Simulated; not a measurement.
# 10 H2O + 1 SH2 in a periodic box: molecular dynamics, part 3 of 3

The plan is to see how the packed molecules move, order and perhaps react. The start is relaxed first. Runs: 300 steps of 0.5 fs under a Langevin thermostat at 500 K; 320 steps of 0.5 fs under a Langevin thermostat and barostat at 500 K and 20 GPa. The molecules were packed at random to 0.988 g/cm³.

DFT LDA, plane waves, PAW, scalar-relativistic, no spin polarisation. The steps go on from the part before.

### 10 The trajectory

The trajectory, every 13 steps (energies from step 0); msd is the mean square displacement from the start, the centre of mass held:

```
time (fs)  T (K)  potential energy change (meV/atom)  conserved energy change (meV/atom)  volume (Å³/atom)  pressure (GPa)  msd H (Å²)  msd O (Å²)  msd S (Å²)
      0.0    485                                 0.0                                0.00             10.91            -1.2       0.000       0.000       0.000
      6.5    505                                 1.8                               -0.04             10.67             1.4       0.015       0.002       0.002
     13.0    557                                 6.6                                0.01             10.06             0.7       0.044       0.007       0.007
     19.5    634                                 5.4                               -0.03              9.19             4.9       0.069       0.018       0.019
     26.0    685                                50.5                                0.06              8.22             7.8       0.114       0.030       0.041
     32.5    784                                91.4                                0.05              7.25            13.7       0.167       0.047       0.070
     39.0   1069                               142.0                                0.02              6.40            24.9       0.219       0.075       0.108
     45.5   1319                               230.2                                0.13              5.73            38.3       0.288       0.127       0.150
     52.0   1694                               266.7                                0.07              5.27            42.4       0.363       0.218       0.189
     58.5   1531                               341.5                                0.06              5.00            48.1       0.466       0.355       0.227
     65.0   1772                               331.9                               -0.03              4.90            49.8       0.579       0.496       0.232
     71.5   1900                               294.5                               -0.09              4.93            40.6       0.718       0.640       0.222
     78.0   1648                               285.8                               -0.07              5.06            37.6       0.829       0.804       0.217
     84.5   1584                               232.4                               -0.05              5.25            30.1       0.962       0.926       0.214
     91.0   1340                               203.7                                0.06              5.52            20.7       1.117       0.992       0.223
     97.5   1121                               188.6                                0.21              5.77            13.9       1.213       1.030       0.254
    104.0   1270                               142.7                                0.04              5.99            16.5       1.350       1.041       0.291
    110.5   1206                               115.0                                0.08              6.18            14.3       1.415       1.059       0.327
    117.0   1168                                99.6                               -0.03              6.32             9.4       1.448       1.103       0.354
    123.5    956                               121.6                                0.09              6.37            13.0       1.473       1.137       0.373
    130.0    978                               102.4                                0.16              6.34             7.4       1.599       1.152       0.394
    136.5    941                               102.3                                0.14              6.24            15.8       1.761       1.147       0.414
    143.0    932                               108.9                                0.24              6.10            12.2       1.870       1.160       0.432
    149.5    931                               125.9                                0.12              5.91            16.5       1.914       1.198       0.404
    156.0   1041                               123.9                                0.18              5.69            15.6       1.941       1.289       0.361
    160.0   1086                               126.3                                0.20              5.55            19.0       1.980       1.362       0.331
```

time (fs), T (K) and a bar:
```
      0.0        485 
      7.0        495 
     14.0        538 #
     21.0        629 ###
     28.0        706 #####
     35.0        850 ########
     41.5       1189 ###############
     48.5       1509 ######################
     55.5       1648 #########################
     62.5       1464 #####################
     69.5       1899 ##############################
     76.5       1572 #######################
     83.5       1523 ######################
     90.5       1324 ##################
     97.5       1121 ##############
    104.5       1243 ################
    111.5       1137 ##############
    118.5       1063 ############
    125.0        840 ########
    132.0       1033 ############
    139.0        940 ##########
    146.0        988 ###########
    153.0        900 #########
    160.0       1086 #############
```

Bonds that form or break, judged by distance (formed within 1.15 times the sum of covalent radii and held on average over 12 fs, broken when stretched by half; pairs already stretched at the start don't count as bonds):

```
time (fs)     bond   event
     32.0  H20–O22   forms
     38.5   H5–O19   forms
     38.5  H11–O19   forms
     40.5   H8–O25   forms
     40.5  H21–O25   forms
     41.0   O4–H26   forms
     43.0   O7–H24   forms
     44.0   O1–H27   forms
     46.0  O16–H30   forms
     46.5  O22–H24  breaks
     59.0  O10–H29   forms
     59.5  H12–O22   forms
     66.0  H11–O19  breaks
     73.0    O4–H5  breaks
```

11 more events follow.

Pair distribution over the second half of the run:

```
r (Å)  g H–H  g O–H  g O–O
 0.68   0.00   0.00   0.00
 0.84   0.00   0.89   0.00
 1.00   0.00   5.77   0.00
 1.16   0.00   2.07   0.00
 1.32   0.12   1.01   0.00
 1.48   0.69   0.83   0.00
 1.64   1.44   0.61   0.00
 1.80   1.28   0.44   0.00
 1.96   1.19   0.43   0.03
 2.12   1.29   0.59   0.16
 2.28   1.01   0.77   1.13
 2.44   0.98   0.76   2.69
 2.60   0.93   0.94   2.30
 2.76   0.91   1.17   1.70
 2.92   1.06   1.29   1.41
```

First peaks of g(r) (not always the tallest), and, where a minimum follows, the mean number of second-named atoms round a first-named one up to the next minimum:

```
pair  peak (Å)  height  minimum (Å)  neighbours
 H–H      1.72     1.5            -           -
 O–H      1.00     5.8         1.88         3.6
 O–O      2.52     2.7            -           -
```

### 11 Positions and forces

Positions (Å) and forces (eV/Å):

```xyz
33
Lattice="5.556 0.000 0.000 0.000 5.556 0.000 0.000 0.000 5.556" Properties=species:S:1:pos:R:3:forces:R:3 pbc="T T T" time_fs=53.5 T=1698 dE=9.2804
O     3.888    1.138    3.448   -0.794    0.308    3.089
H     4.755    1.210    4.189   -0.010    0.176   -0.003
H     4.352    1.016    2.538    0.627   -0.294   -0.934
O     1.592    0.603    2.381    0.790    0.337    2.927
H     1.950    0.859    1.432    0.539    0.568   -0.863
H     0.562    0.546    2.090   -0.837   -0.395    0.113
O     1.089    3.601   -0.522    3.310   -0.086    1.292
H     1.483    4.681   -1.165   -0.395   -0.449    0.410
H     1.196    3.542    0.588    0.394    0.011   -0.868
O    -0.075    1.571    5.180   -0.222   -1.946   -0.407
H     0.988    1.531    5.553   -0.452   -0.292   -0.534
H    -0.668    2.341    5.444   -0.493    0.536   -0.185
O     1.607    3.348    1.682   -1.273   -0.316   -0.141
H     0.910    3.815    2.330    0.083   -0.993   -0.196
H     1.673    2.386    1.759   -0.386   -0.293    0.712
O     3.349    4.471    2.193   -0.271    0.844   -2.326
H     2.503    5.102    2.083    0.238   -0.242    0.674
H     3.342    3.803    1.439   -0.099    0.423    0.497
O     1.995    1.152    0.345    1.695    1.037    0.084
H     2.863    1.947    0.079    0.505    0.215   -0.276
H     2.189    0.338   -0.300    0.182   -0.536   -0.687
O     3.588    2.691    5.301   -1.403    2.120   -0.018
H     3.723    2.554    4.277   -0.592    0.234    1.492
H     2.107    3.486    4.745   -1.429   -0.439    1.603
O     2.292   -0.294    4.216    1.056    0.675    1.254
H     1.886    0.539    3.463   -0.179   -0.961   -0.555
H     3.357    0.307    3.872    0.216    0.387   -0.762
O     5.045    0.497    1.695   -1.715   -0.032   -2.934
H     4.973    1.060    0.780    0.761   -1.529    0.440
H     4.193   -0.474    1.943    0.608    0.694   -0.481
S     5.059    3.529    3.304    1.272    0.229   -1.300
H     6.120    2.824    3.903   -1.173    0.613   -0.344
H     5.196    4.525    4.254   -0.552   -0.601   -0.771
33
Lattice="5.848 0.000 0.000 0.000 5.848 0.000 0.000 0.000 5.848" Properties=species:S:1:pos:R:3:forces:R:3 pbc="T T T" time_fs=106.5 T=1214 dE=4.4667
O     3.984    1.220    3.127   -2.189   -0.777   -1.358
H     4.585    1.642    3.735    0.840    0.182    1.432
H     4.762    0.746    2.109    1.327   -1.238    0.414
O     1.322    0.961    3.143    3.028    1.155    2.372
H     2.799    1.309    1.645    0.507   -0.220   -1.268
H     0.657    0.598    2.555   -1.919   -0.744   -2.422
O     1.373    3.720   -0.008   -0.093    1.593   -0.172
H     2.377    4.756   -0.678   -2.002   -2.189    1.180
H     1.432    3.703    1.082   -0.016   -1.237   -1.877
O    -0.165    1.345    5.072   -2.947   -0.709   -0.919
H     0.678    1.049    5.271    3.090   -0.888    0.549
H    -0.359    2.228    5.364   -0.404    2.129    0.856
O     1.659    3.288    2.326    1.745   -4.464    0.085
H     1.103    3.931    2.733   -1.224    0.957    1.235
H     1.737    2.217    2.784   -1.144    1.282   -0.349
O     3.063    4.999    1.858    2.543    0.250   -0.102
H     2.863    4.054    2.131   -0.439    0.533    0.143
H     4.346    3.605    0.896   -0.222    2.397    6.487
O     3.135    1.314    0.697   -1.849   -2.045    1.016
H     3.525    2.135    0.458    0.651    2.235   -0.691
H     3.232    0.128   -0.294   -0.207    1.152    0.951
O     4.392    3.369    5.908    1.283   -4.149   -4.549
H     4.055    4.047    5.367   -1.071    1.954   -1.325
H     1.283    2.861    5.412    0.272   -0.324    0.411
O     2.932   -0.416    4.784    1.242    0.980   -1.846
H     1.648    0.197    3.688    0.553    0.787   -0.046
H     3.357    0.502    3.513    0.941    1.106    0.095
O     5.630    0.230    1.558   -2.995    2.501   -0.935
H     5.410    0.964    0.853    1.027   -1.900    0.217
H     4.075   -0.752    1.986   -1.490    0.306   -0.967
S     5.108    3.913    3.297    0.668    1.782    1.759
H     5.948    4.360    4.361   -0.184   -0.811   -0.438
H     4.310    5.045    3.654    0.679   -1.582    0.063
33
Lattice="5.680 0.000 0.000 0.000 5.680 0.000 0.000 0.000 5.680" Properties=species:S:1:pos:R:3:forces:R:3 pbc="T T T" time_fs=160.0 T=1086 dE=4.1666
O     3.975    1.289    2.984   -1.087   -1.618   -2.278
H     4.039    2.222    3.108   -0.029    1.655    0.109
H     4.876    0.818    1.958   -0.377   -0.760   -0.840
O     1.181    0.699    3.051    1.487    0.578   -0.488
H     2.524    1.084    0.998   -0.111   -0.420    0.467
H     0.540    0.496    2.280    0.071   -0.020   -1.054
O     1.333    3.388   -0.174   -0.141    0.635   -0.572
H     2.323    4.657   -0.692   -2.403   -2.099    1.258
H     1.680    3.475    0.746   -0.397   -0.273   -0.177
O    -0.432    1.246    4.827   -0.548    3.529    2.625
H     0.354    1.292    4.271    0.863   -0.506   -0.857
H    -0.625    2.324    4.992    0.740   -2.570    0.029
O     2.284    2.898    2.377   -1.201   -2.815    0.461
H     1.542    3.222    2.901   -1.244    0.502    0.776
H     2.024    1.783    2.469    0.294    2.308    0.741
O     2.805    4.995    1.612    0.838    0.855    0.457
H     2.829    4.105    2.191    0.154    0.731   -0.862
H     4.949    3.616    1.410    1.113    0.466    1.589
O     2.823    1.683    0.301    1.359   -1.796   -0.954
H     3.564    2.491    0.705    0.068   -0.459   -0.770
H     3.000    0.492   -0.554   -0.067   -0.764   -0.241
O     4.410    3.475    6.324   -3.060   -1.315   -2.527
H     3.688    4.247    6.338    1.047   -0.967    0.431
H     1.721    2.479    5.255   -0.156    1.207    0.789
O     2.951   -0.476    4.540    1.596    2.871    0.239
H     1.829   -0.045    2.882    0.479    0.363    0.152
H     4.058    0.870    3.865    0.739    0.219   -0.003
O     5.289    0.104    1.263    0.034    1.532    1.959
H     5.428    0.630    0.421   -0.095    0.213   -0.792
H     3.718   -0.231    1.746   -1.144   -0.674   -0.068
S     5.072    3.977    3.408    1.405   -0.729    0.365
H     5.787    5.099    3.268   -0.170   -0.437    0.566
H     3.940    4.569    4.353   -0.054    0.559   -0.531
```

Reading of run 2. Against a set 500 K the second half averages 1117 K, going from 1554 to 1086 K over that half. The conserved energy strays from its start by at most 0.35 meV/atom, 0.2 % of the mean kinetic energy, so a step of 0.5 fs is short enough over this time. Bonds change: the first event comes at 32.0 fs (H20–O22 forms). Over the second half H atoms stand 1.2 Å (root mean square) from where they began, and the farthest move is 2.7 Å. The volume changes by -49.1 % from first to last step, and is still moving at the end, so it is no equilibrium value.

### 12 Results

What follows sums up all 3 parts. Changes of volume or cell count from the first structure of part 1.

| quantity | value |
| --- | --- |
| relaxation of the start | 14 moves, 5.896 eV lower |
| run 1: length | 300 steps of 0.5 fs |
| run 1: temperature, first and last step | 485 and 383 K |
| run 1: temperature, second half | mean 532 K, from 326 to 639 K |
| run 1: potential energy, second half | +42 meV/atom from this run's first step |
| run 1: mean square displacement, second half | H 0.258, S 0.184, O 0.166 Å² |
| run 2: length | 320 steps of 0.5 fs |
| run 2: temperature, first and last step | 485 and 1086 K |
| run 2: temperature, second half | mean 1117 K, from 814 to 1584 K |
| run 2: potential energy, second half | +143 meV/atom from this run's first step |
| run 2: largest change of the conserved energy | 0.35 meV/atom |
| run 2: volume, first and last step | 10.91 and 5.55 Å³/atom |
| run 2: mean square displacement, second half | H 1.5, O 1.1, S 0.334 Å² |

**Reading.** Mean temperatures of the second halves: 532 K, 1117 K. Bonds changed in run 2. In the last run: the volume changes by -49.1 % from first to last step, and is still moving at the end, so it is no equilibrium value. 160 fs on 33 atoms is far too short and small for converged averages. The nuclei move classically, without zero-point motion, which matters most for hydrogen. The settings are cheap ones for dynamics (low accuracy level or one k-point).

Wall times with 33 atoms in the input: LDA relaxation, 56 s; LDA dynamics run (2 runs), 12 min each. They ran on one thread of Arm Neoverse N1. Launch command: `dft run input.yaml --threads 1 --pin off --max-ram 3072MiB --backend cpu --events-out ev --progress --plain --runs-dir out`. Each time covers all that its run computed. The hosts were shared, and the program was a development build.
